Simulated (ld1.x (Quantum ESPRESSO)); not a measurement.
# Nitrogen: generating and testing an ultrasoft potential

Aim: build the potential from the settings below, then test how well it stands in for the atom: other configurations, scattering, ghost states and the plane-wave cutoff that it needs.

The numbers are computed with ld1.x (Quantum ESPRESSO) 7.5 (Wu–Cohen, non-relativistic, spin-unpolarised reference atom).

## Step 1: The design

Typed settings, in words:

| Item | Value |
| --- | --- |
| element | nitrogen (N, Z = 7) |
| type | ultrasoft |
| frozen core | [He] |
| valence charge | 5 |
| reference configuration | 2s1 2p4 |
| partial waves | 2s (bound): rcut 0.70, rcutus 0.95 bohr; 2s channel at 1.85 Ry: rcut 0.70, rcutus 0.95 bohr; 2p (bound): rcut 2.40, rcutus 2.70 bohr; 2p channel at 0.1 Ry: rcut 2.40, rcutus 2.70 bohr; 3d channel at 0.15 Ry: rcut 2.30, rcutus 2.70 bohr; 3d channel at 0.9 Ry: rcut 2.30, rcutus 2.70 bohr |
| local potential | all-electron potential smoothed inside 1.55 bohr (lloc = -1) |
| core correction | a·sin(br)/r model core inside 0.85 bohr |
| augmentation charge | built from norm-conserving waves at rcut, not smoothed further |

An earlier all-electron run gives the scale for the radii.

All-electron outer shells of the reference configuration (Wu–Cohen, non-relativistic, ld1.x):

| shell | level (eV) | outermost node (bohr) | outermost maximum (bohr) |
| --- | --- | --- | --- |
| 1s | -384.51 | – | 0.15 |
| 2s | -18.89 | 0.32 | 1.02 |
| 2p | -7.48 | – | 0.97 |

## Step 2: Generating the potential

N.in reads:

```
 &input
   title='N', zed=7., rel=0, dft='WC', iswitch=3,
   config='[He] 2s1 2p4 3d-2',
   nld=3, rlderiv=2.95, eminld=-3.0, emaxld=5.0, deld=0.02
 /
 &inputp
   pseudotype=3, tm=.true., lloc=-1, rcloc=1.55,
   nlcc=.true., rcore=0.85,
   file_pseudopw='N.UPF', file_wfcaegen='ae.wfc', file_wfcncgen='nc.wfc', file_beta='beta', file_chi='chi', file_wfcusgen='us.wfc'
 /
6
2S  1  0   1.00   0.00  0.70  0.95  0.0
2S  1  0   0.00   1.85  0.70  0.95  0.0
2P  2  1   4.00   0.00  2.40  2.70  0.0
2P  2  1   0.00   0.10  2.40  2.70  0.0
3D  3  2  -2.00   0.15  2.30  2.70  0.0
3D  3  2  -2.00   0.90  2.30  2.70  0.0
 &test
   configts(1)='2s1 2p4'
 /
```

Launch:

```console
$ ld1.x < N.in > N.out
```

Output in N.out (without the banner and most projector matrices):

```text
     Program LD1 v.7.5
     --------------------------- All-electron run ----------------------------

     N

     atomic number is  7.00
     dft =WC   lsd =0 sic =0 latt =0  beta=0.20 tr2=1.0E-14
     Exchange-correlation= WC
                           (   1   4  11   4   0   0   0)
     mesh =1085 r(mesh) =  99.89202 a.u. xmin = -7.00 dx = 0.01250
     1 Ry =  13.60569312 eV

     n l     nl                  e(Ry)          e(Ha)          e(eV)
     1 0     1S 1( 2.00)       -28.2606       -14.1303      -384.5055
     2 0     2S 1( 1.00)        -1.3884        -0.6942       -18.8896
     2 1     2P 1( 4.00)        -0.5496        -0.2748        -7.4776

     final scf error:  8.7E-15 reached in  26 iterations

     Etot =    -107.782943 Ry,     -53.891472 Ha,   -1466.461650 eV

     Ekin =     107.447163 Ry,      53.723582 Ha,    1461.893133 eV
     Encl =    -253.889917 Ry,    -126.944958 Ha,   -3454.348295 eV
     Eh   =      51.434444 Ry,      25.717222 Ha,     699.801256 eV
     Exc  =     -12.774634 Ry,      -6.387317 Ha,    -173.807745 eV

     normalization and overlap integrals

     s(1S/1S) =  1.000000  <r> =   0.2301  <r2> =    0.0717  r(max) =   0.1483
     s(2S/2S) =  1.000000  <r> =   1.3201  <r2> =    2.1143  r(max) =   1.0167
     s(2P/2P) =  1.000000  <r> =   1.4671  <r2> =    2.8375  r(max) =   0.9671

     ------------------------ End of All-electron run ------------------------

     --------------------- Generating US pseudopotential ---------------------

      Generating local potential from pseudized AE potential:
      Matching radius rcloc =   1.5500

      Local pseudo, rcloc= 1.536 Estimated cut-off energy=    10.34 Ry

      Computing core charge for nlcc:

       r > 0.85 : true rho core
       r < 0.85 : rho core = a sin(br)/r    a=   0.12  b=   3.31

      Integrated core pseudo-charge :   0.04

      Wfc   2S  rcut= 0.708  Using Troullier-Martins method
      Wfc-us  2S rcutus= 0.955  Estimated cut-off energy=    48.03 Ry

      Wfc   2S  rcut= 0.708  Using Troullier-Martins method
      Wfc-us  2S rcutus= 0.955  Estimated cut-off energy=    54.01 Ry

      Wfc   2P  rcut= 2.409  Using Troullier-Martins method
      Wfc-us  2P rcutus= 2.729  Estimated cut-off energy=    11.04 Ry

      Wfc   2P  rcut= 2.409  Using Troullier-Martins method
      Wfc-us  2P rcutus= 2.729  Estimated cut-off energy=    21.21 Ry

      Wfc   3D  rcut= 2.291  Using Troullier-Martins method
      Wfc-us  3D rcutus= 2.729  Estimated cut-off energy=    13.72 Ry

      Wfc   3D  rcut= 2.291  Using Troullier-Martins method
      Wfc-us  3D rcutus= 2.729  Estimated cut-off energy=    14.55 Ry

     ------------------- End of pseudopotential generation -------------------

     [... the all-electron block is printed once more ...]


     Computing logarithmic derivative in   2.96050
     Computing logarithmic derivative in   2.96050
     Computing the partial wave expansion
     R is outside the sphere for l=    0 j= 0.00
     R is outside the sphere for l=    0 j= 0.00
     R is outside the sphere for l=    1 j= 0.00
     R is outside the sphere for l=    1 j= 0.00
     R is outside the sphere for l=    2 j= 0.00
     R is outside the sphere for l=    2 j= 0.00

     ---------------------- Testing the pseudopotential ----------------------

     N

     atomic number is  7.00   valence charge is  5.00
     dft =WC   lsd =0 sic =0 latt =0  beta=0.20 tr2=1.0E-14
     mesh =1085 r(mesh) =  99.89202 xmin = -7.00 dx = 0.01250

     n l     nl             e AE (Ry)        e PS (Ry)    De AE-PS (Ry)
     1 0     2S   1( 1.00)       -1.38836       -1.38836        0.00000
     2 1     2P   1( 4.00)       -0.54959       -0.54959        0.00000

     eps = 7.7E-18  iter =  1

     Etot =    -107.782943 Ry,     -53.891472 Ha,   -1466.461650 eV
     Etotps =   -17.876969 Ry,      -8.938484 Ha,    -243.228551 eV

     Ekin =       4.094523 Ry,       2.047261 Ha,      55.708819 eV
     Encl =     -38.231144 Ry,     -19.115572 Ha,    -520.161207 eV
     Ehrt =      15.520842 Ry,       7.760421 Ha,     211.171809 eV
     Ecxc =      -4.279262 Ry,      -2.139631 Ha,     -58.222320 eV
     (Ecc =      -0.017140 Ry,      -0.008570 Ha,      -0.233206 eV)
     Epseu=       5.018072 Ry,       2.509036 Ha,      68.274348 eV

     ---------------------- End of pseudopotential test ----------------------
```

It took 2.4 s on 1 thread, shared host. (Generation and the later configuration tests together.)

All-electron and pseudo partial waves u(r) = r·R(r), from the program's wave files:

| r (bohr) | 2s AE | 2s PS |
| --- | --- | --- |
| 0.135 | -0.3832 | 0.1671 |
| 0.270 | -0.1298 | 0.3320 |
| 0.405 | 0.2240 | 0.4903 |
| 0.540 | 0.5189 | 0.6349 |
| 0.675 | 0.7217 | 0.7559 |
| 0.810 | 0.8388 | 0.8432 |
| 0.945 | 0.8883 | 0.8883 |
| 1.080 | 0.8896 | 0.8896 |
| 1.215 | 0.8587 | 0.8587 |
| 1.350 | 0.8081 | 0.8081 |
| 1.485 | 0.7466 | 0.7466 |
| 1.620 | 0.6805 | 0.6805 |
| 1.755 | 0.6138 | 0.6138 |
| 1.890 | 0.5490 | 0.5490 |
| 2.025 | 0.4878 | 0.4878 |
| 2.160 | 0.4310 | 0.4310 |
| 2.295 | 0.3790 | 0.3790 |
| 2.430 | 0.3320 | 0.3320 |
| 2.565 | 0.2897 | 0.2897 |
| 2.700 | 0.2522 | 0.2522 |
| 2.835 | 0.2190 | 0.2190 |
| 2.970 | 0.1899 | 0.1899 |
| 3.105 | 0.1644 | 0.1644 |
| 3.240 | 0.1422 | 0.1422 |
| 3.375 | 0.1228 | 0.1228 |
| 3.510 | 0.1061 | 0.1061 |

## Step 3: Transferability test

N.test.in reads:

```
 &input
   title='N', zed=7., rel=0, dft='WC', iswitch=2,
   config='[He] 2s1 2p4 3d-2'
 /
 &test
   file_pseudo='N.UPF', nconf=8,
   configts(1)='2s1 2p4',
   configts(2)='2s2 2p3',
   configts(3)='2s2 2p2',
   configts(4)='2s2 2p1',
   configts(5)='2s2 2p2.5',
   configts(6)='2s1 2p0',
   configts(7)='2s2 2p3.3',
   configts(8)='2s0 2p5'
 /
```

Launch:

```console
$ ld1.x < N.test.in > N.test.out
```

N.test.out, the pseudopotential blocks, each with the warnings that came before it:

```text
     ---------------------- Testing the pseudopotential ----------------------

     N

     atomic number is  7.00   valence charge is  5.00
     dft =WC   lsd =0 sic =0 latt =0  beta=0.20 tr2=1.0E-14
     mesh =1085 r(mesh) =  99.89202 xmin = -7.00 dx = 0.01250

     n l     nl             e AE (Ry)        e PS (Ry)    De AE-PS (Ry)
     1 0     2S   1( 1.00)       -1.38836       -1.38836        0.00000
     2 1     2P   1( 4.00)       -0.54959       -0.54959        0.00000

     eps = 7.7E-18  iter =  1

     Etot =    -107.782943 Ry,     -53.891472 Ha,   -1466.461650 eV
     Etotps =   -17.876969 Ry,      -8.938484 Ha,    -243.228551 eV

     Ekin =       4.094523 Ry,       2.047261 Ha,      55.708819 eV
     Encl =     -38.231144 Ry,     -19.115572 Ha,    -520.161207 eV
     Ehrt =      15.520842 Ry,       7.760421 Ha,     211.171809 eV
     Ecxc =      -4.279262 Ry,      -2.139631 Ha,     -58.222320 eV
     (Ecc =      -0.017140 Ry,      -0.008570 Ha,      -0.233206 eV)
     Epseu=       5.018072 Ry,       2.509036 Ha,      68.274348 eV

     ---------------------- End of pseudopotential test ----------------------

     ---------------------- Testing the pseudopotential ----------------------

     N

     [...]
     n l     nl             e AE (Ry)        e PS (Ry)    De AE-PS (Ry)
     1 0     2S   1( 2.00)       -1.35587       -1.34097       -0.01490  !
     2 1     2P   1( 3.00)       -0.51887       -0.50662       -0.01225  !

     eps = 9.8E-15  iter = 15

     Etot =    -108.620845 Ry,     -54.310422 Ha,   -1477.861879 eV
     Etotps =   -18.713665 Ry,      -9.356833 Ha,    -254.612386 eV
     dEtot_ae =      -0.837901 Ry
     dEtot_ps =      -0.836696 Ry,   Delta E=      -0.001205 Ry

     [...]
     ---------------------- End of pseudopotential test ----------------------

     Warning: n=2, l=1 expected 0 nodes, found 1
     ---------------------- Testing the pseudopotential ----------------------

     N

     [...]
     n l     nl             e AE (Ry)        e PS (Ry)    De AE-PS (Ry)
     1 0     2S   1( 2.00)       -2.37625       -2.36201       -0.01423  !
     2 1     2P   1( 2.00)       -1.51879       -1.48750       -0.03130  !

     eps = 3.0E-15  iter = 23

     Etot =    -107.623715 Ry,     -53.811858 Ha,   -1464.295244 eV
     Etotps =   -17.728652 Ry,      -8.864326 Ha,    -241.210598 eV
     dEtot_ae =       0.159228 Ry
     dEtot_ps =       0.148317 Ry,   Delta E=       0.010911 Ry

     [...]
     ---------------------- End of pseudopotential test ----------------------

     BEWARE! Errors in PS-KS equations
     Warning: n=1, l=0 expected 0 nodes, found 1
     ---------------------- Testing the pseudopotential ----------------------

     N

     [...]
     n l     nl             e AE (Ry)        e PS (Ry)    De AE-PS (Ry)
     1 0     2S   1( 2.00)       -3.60260       -4.84088        1.23828  !
     2 1     2P   1( 1.00)       -2.75371       -2.57171       -0.18200  !

     eps = 6.0E-15  iter = 41

     Etot =    -105.505262 Ry,     -52.752631 Ha,   -1435.472214 eV
     Etotps =   -14.998089 Ry,      -7.499045 Ha,    -204.059398 eV
     dEtot_ae =       2.277682 Ry
     dEtot_ps =       2.878880 Ry,   Delta E=      -0.601198 Ry

     [...]
     ---------------------- End of pseudopotential test ----------------------

     ---------------------- Testing the pseudopotential ----------------------

     N

     [...]
     n l     nl             e AE (Ry)        e PS (Ry)    De AE-PS (Ry)
     1 0     2S   1( 2.00)       -1.83673       -1.83501       -0.00172
     2 1     2P   1( 2.50)       -0.98631       -0.97913       -0.00718  !

     eps = 1.3E-15  iter = 18

     Etot =    -108.247449 Ry,     -54.123724 Ha,   -1472.781572 eV
     Etotps =   -18.344153 Ry,      -9.172076 Ha,    -249.584914 eV
     dEtot_ae =      -0.464506 Ry
     dEtot_ps =      -0.467184 Ry,   Delta E=       0.002678 Ry

     [...]
     ---------------------- End of pseudopotential test ----------------------

     ---------------------- Testing the pseudopotential ----------------------

     N

     [...]
     n l     nl             e AE (Ry)        e PS (Ry)    De AE-PS (Ry)
     1 0     2S   1( 1.00)       -6.41570       -6.22966       -0.18604  !
     2 1     2P   1( 0.00)       -5.67555       -4.87148       -0.80407  !

     eps = 1.5E-15  iter =  9

     Etot =     -96.348352 Ry,     -48.174176 Ha,   -1310.886114 eV
     Etotps =    -6.892355 Ry,      -3.446177 Ha,     -93.775263 eV
     dEtot_ae =      11.434591 Ry
     dEtot_ps =      10.984614 Ry,   Delta E=       0.449977 Ry

     [...]
     ---------------------- End of pseudopotential test ----------------------

     ---------------------- Testing the pseudopotential ----------------------

     N

     [...]
     n l     nl             e AE (Ry)        e PS (Ry)    De AE-PS (Ry)
     1 0     2S   1( 2.00)       -1.10108       -1.07303       -0.02805  !
     2 1     2P   1( 3.30)       -0.27443       -0.25222       -0.02221  !

     eps = 1.4E-15  iter = 16

     Etot =    -108.739096 Ry,     -54.369548 Ha,   -1479.470765 eV
     Etotps =   -18.826758 Ry,      -9.413379 Ha,    -256.151098 eV
     dEtot_ae =      -0.956152 Ry
     dEtot_ps =      -0.949790 Ry,   Delta E=      -0.006363 Ry

     [...]
     ---------------------- End of pseudopotential test ----------------------

     ---------------------- Testing the pseudopotential ----------------------

     N

     [...]
     n l     nl             e AE (Ry)        e PS (Ry)    De AE-PS (Ry)
     1 0     2S   1( 0.00)       -1.41838       -1.43009        0.01171  !
     2 1     2P   1( 5.00)       -0.57786       -0.58827        0.01041  !

     eps = 3.5E-15  iter = 24

     Etot =    -106.943292 Ry,     -53.471646 Ha,   -1455.037617 eV
     Etotps =   -17.036749 Ry,      -8.518375 Ha,    -231.796784 eV
     dEtot_ae =       0.839651 Ry
     dEtot_ps =       0.840219 Ry,   Delta E=      -0.000568 Ry

     [...]
     ---------------------- End of pseudopotential test ----------------------
```

1 test gave no usable energy difference (2s2 2p1).

Energies count from the reference configuration 2s1 2p4; the error is all-electron less pseudo. A star marks tests that logged a warning.

```csv
valence configuration,charge,ΔE all-electron (eV),error AE − PS (meV)
2s2 2p3,0,-11.400,-16
2s2 2p2 *,+1,2.166,+148
2s2 2p2.5,+0.5,-6.320,+36
2s1 2p0,+4,155.576,+6122
2s2 2p3.3,-0.3,-13.009,-87
2s0 2p5,0,11.424,-7.7
```

## Step 4: Logarithmic derivatives

Taken from the files of the generation run. The phase is arctan(r·u′/u) with u = r·R, unwrapped, with energies in Ry. A pole is an energy at which the radial function vanishes at the test radius. The pseudo phase is shifted by a multiple of π to meet the all-electron one at the reference energy. Levels narrower than the energy grid can be missing from the poles. The last column is the largest difference on the grid between −1 and +1 Ry.

| channel | radius (bohr) | reference (Ry) | poles AE | poles PS | window around the reference with phases within 0.05 rad (Ry) | largest difference near zero (rad) |
| --- | --- | --- | --- | --- | --- | --- |
| s | 2.96 | -1.39 | -1.30, 2.87 | -1.30, 2.87 | the whole range | 0.000 |
| p | 2.96 | -0.55 | -0.40, 3.08 | -0.37, 0.12 | -0.6 to -0.3 | 2.890 |
| d | 2.96 | 0.15 | 2.45 | 2.45 | below 4.2 | 0.000 |

Phases (rad) along the scan:

```csv
E (Ry),p AE,p PS,s AE,s PS
-3.00,1.371,1.386,1.358,1.358
-2.52,1.352,1.371,1.330,1.330
-2.04,1.323,1.350,1.278,1.278
-1.56,1.278,1.317,0.944,0.944
-1.08,1.171,1.234,-1.748,-1.748
-0.60,-0.639,-0.603,-1.876,-1.876
-0.12,-1.785,-1.720,-2.017,-2.017
0.36,-1.991,-4.881,-2.346,-2.346
0.84,-2.421,-4.947,-3.407,-3.407
1.32,-3.714,-5.001,-4.262,-4.262
1.80,-4.373,-5.064,-4.518,-4.518
2.28,-4.571,-5.152,-4.631,-4.631
2.76,-4.667,-5.288,-4.700,-4.700
3.24,-4.732,-5.527,-4.753,-4.753
3.72,-4.789,-5.970,-4.803,-4.803
4.20,-4.852,-6.599,-4.861,-4.860
4.68,-4.945,-7.079,-4.946,-4.946
```

## Step 5: Plane-wave convergence, by spherical Bessel functions

A separate test, outside the generator: the pseudo-atom's Hamiltonian at the reference potential is diagonalised in spherical Bessel functions j_l(qr) that vanish at 20 bohr, with q² up to the cutoff.

Even at 400 Ry an occupied level stays 199 mRy from its reference, so no cutoffs are read; the levels have long settled, so the basis size isn't the cause: the level found isn't the valence state, or the test fails for this file. The ghost test is not conclusive.

## Step 6: Summary of results

| quantity | value |
| --- | --- |
| cutoffs | not determined |
| bound ghosts | not determined |
| largest test error (AE − PS) | +6122 meV, for 2s1 2p0 (1 test unsolved) |
| largest phase difference near zero energy, channels read | 2.890 rad |
| lowest eigenvalue of the overlap (Bessel basis) | 0.022 (p) |

What this shows: By total energies transferability is poor: the largest error is 6122 meV on 155.6 eV, for 2s1 2p0. That test lies far up in energy; among those under 40 eV, nearer to bonding, the largest error is 148 meV. Of the tests 1 gave no usable energy difference, which is a warning in itself. Even at 400 Ry an occupied level stays 199 mRy from its reference, so no cutoffs are read; the levels have long settled, so the basis size isn't the cause: the level found isn't the valence state, or the test fails for this file. Ghosts could not be judged. Of the channels read, p scatters worst near zero energy, by up to 2.89 rad. A step near π is an extra or missing state, not a misfit of shape. The pseudo curves have a pole with no partner nearby in the atom's: p at 0.12 Ry. At positive energy that is a spurious or a displaced resonance.
